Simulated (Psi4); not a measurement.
# H2 (hydrogen): HF/def2-TZVP (sweep point 3)

Aim: the vertical electron affinity of H2 (hydrogen) at HF/def2-TZVP (sweep point 3), from 2 runs. 

The results are computed with Psi4 1.11.

## (1) The molecule

H2 has 2 atoms, charge 0, and is taken as a singlet. As SMILES, `[H][H]`. The coordinates come from a PBE0-D4/def2-TZVP relaxation.

Bond lengths: H1–H2 0.746 Å.

## (2) The energy at HF/def2-TZVP (sweep point 3)

job.in

```
memory 1.6 GB

molecule m {
  0 1
  H      0.60338955    -0.18746083     0.31274967
  H     -0.60338955     0.18746083    -0.31274967
  units bohr
  symmetry c1
}

set basis def2-TZVP
set puream true
set scf_type pk

energy('scf')
print_variables()
```

On the command line:

```
$ psi4 -n 1 job.in job.out
```

job.out:

```text
[...]
  Running in c1 symmetry.
[...]
  Nuclear repulsion =    0.709214244738328
[...]
  Multiplicity = 1
[...]
  Nalpha       = 1
  Nbeta        = 1
[...]
    Number of basis functions: 12
[...]
   @RHF iter   1:    -1.12956253586442   -2.86454e-01   3.92040e-03 ADIIS/DIIS
[...]
   @RHF iter   5:    -1.13247359257180   -1.57388e-10   1.12423e-07 DIIS
[...]
    Orbital Energies [Eh]
    ---------------------
    Doubly Occupied:
       1A     -0.592846
    Virtual:
       2A      0.166112     3A      0.308736     4A      0.645876
       5A      1.419736     6A      1.419736     7A      1.885473
       8A      2.216330     9A      2.216330    10A      2.279955
      11A      2.754047    12A      3.766349
    Final Occupation by Irrep:
              A
    DOCC [     1 ]
[...]
  @RHF Final Energy:    -1.13247359257180
   => Energetics <=
    Nuclear Repulsion Energy =              0.7092142447383283
    One-Electron Energy =                  -2.4976821504628091
    Two-Electron Energy =                   0.6559943131526802
    Total Energy =                         -1.1324735925718006
[...]
 Multipole Moments:
 ------------------------------------------------------------------------------------
     Multipole            Electronic (a.u.)      Nuclear  (a.u.)        Total (a.u.)
 ------------------------------------------------------------------------------------
 L = 1.  Multiply by 2.5417464519 to convert [e a0] to [Debye]
 Dipole X            :         -0.0000000            0.0000000           -0.0000000
 Dipole Y            :          0.0000000            0.0000000            0.0000000
 Dipole Z            :         -0.0000000            0.0000000           -0.0000000
 Magnitude           :                                                    0.0000000
[...]
```

It took 1.7 s on 1 thread of Intel Xeon Platinum 8259CL at 2.50GHz (Skylake/Cascade Lake), shared host; peak memory 0.18 GiB.

## (3) The doublet anion at the same level

h2.inp

```
memory 1.6 GB

molecule m {
  -1 2
  H      0.60338955    -0.18746083     0.31274967
  H     -0.60338955     0.18746083    -0.31274967
  units bohr
  symmetry c1
}

set globals {
  reference uhf
  puream true
  scf_type pk
  maxiter 150
}

e, wfn = energy("hf/def2-TZVP", return_wfn=True)
```

On the command line:

```
$ psi4 -i h2.inp -o h2.out -n 1
```

h2.out:

```text
[...]
  Running in c1 symmetry.
[...]
  Nuclear repulsion =    0.709214244738328
[...]
  Multiplicity = 2
[...]
  Nalpha       = 2
  Nbeta        = 1
[...]
    Number of basis functions: 12
[...]
   @UHF iter   1:    -0.96255792379755   -1.19449e-01   6.64339e-03 ADIIS/DIIS
[...]
   @UHF iter   7:    -0.97144628622605   -6.20234e-10   2.61983e-07 DIIS
[...]
   @S^2 Observed:                7.542518200E-01
[...]
    Orbital Energies [Eh]
    ---------------------
    Alpha Occupied:
       1A     -0.300347     2A      0.155373
    Alpha Virtual:
       3A      0.545584     4A      0.900918     5A      1.730808
       6A      1.730808     7A      2.189895     8A      2.521358
       9A      2.521358    10A      2.583830    11A      3.057463
      12A      4.088202
    Beta Occupied:
       1A     -0.274494
[...]
  @UHF Final Energy:    -0.97144628622605
   => Energetics <=
    Nuclear Repulsion Energy =              0.7092142447383283
    One-Electron Energy =                  -2.9418542347348131
    Two-Electron Energy =                   1.2611937037704304
    Total Energy =                         -0.9714462862260542
  UHF NO Occupations:
  HONO-1 :    1  A 1.9978718
  HONO-0 :    2  A 1.0000000
[...]
 Multipole Moments:
 ------------------------------------------------------------------------------------
     Multipole            Electronic (a.u.)      Nuclear  (a.u.)        Total (a.u.)
 ------------------------------------------------------------------------------------
 L = 1.  Multiply by 2.5417464519 to convert [e a0] to [Debye]
 Dipole X            :          0.0000000            0.0000000            0.0000000
 Dipole Y            :          0.0000000            0.0000000            0.0000000
 Dipole Z            :         -0.0000000            0.0000000           -0.0000000
 Magnitude           :                                                    0.0000000
[...]
```

It took 1.8 s on 1 thread of Intel Xeon Platinum 8259CL at 2.50GHz (Skylake/Cascade Lake), shared host; peak memory 0.18 GiB.

## (4) Summary of results

Level: HF/def2-TZVP (sweep point 3).

| quantity | value |
| --- | --- |
| singlet H2: total energy | -1.13247 Eh |
| singlet H2: dipole moment | 0.00 D |
| singlet H2: HOMO energy | -16.13 eV |
| singlet H2: LUMO energy | 4.52 eV |
| singlet H2: HOMO–LUMO gap | 20.65 eV |
| doublet anion: total energy | -0.97145 Eh |
| doublet anion: HOMO energy (highest over α and β) | 4.23 eV |
| doublet anion: LUMO energy (lowest over α and β) | 12.35 eV |
| doublet anion: ⟨S²⟩ | 0.754 |
| vertical electron affinity (to the doublet anion) | -4.382 eV |

The anion lies 4.38 eV (423 kJ/mol) above the neutral: the electron isn't bound at this level, and such a value depends on the basis. Without diffuse functions anions come out too high. Hartree–Fock misses the correlation that binds many anions. The HOMO (doublet anion) lies at positive energy, 4.23 eV: the electron is unbound at this level or held by a compact basis; values depend on the basis.
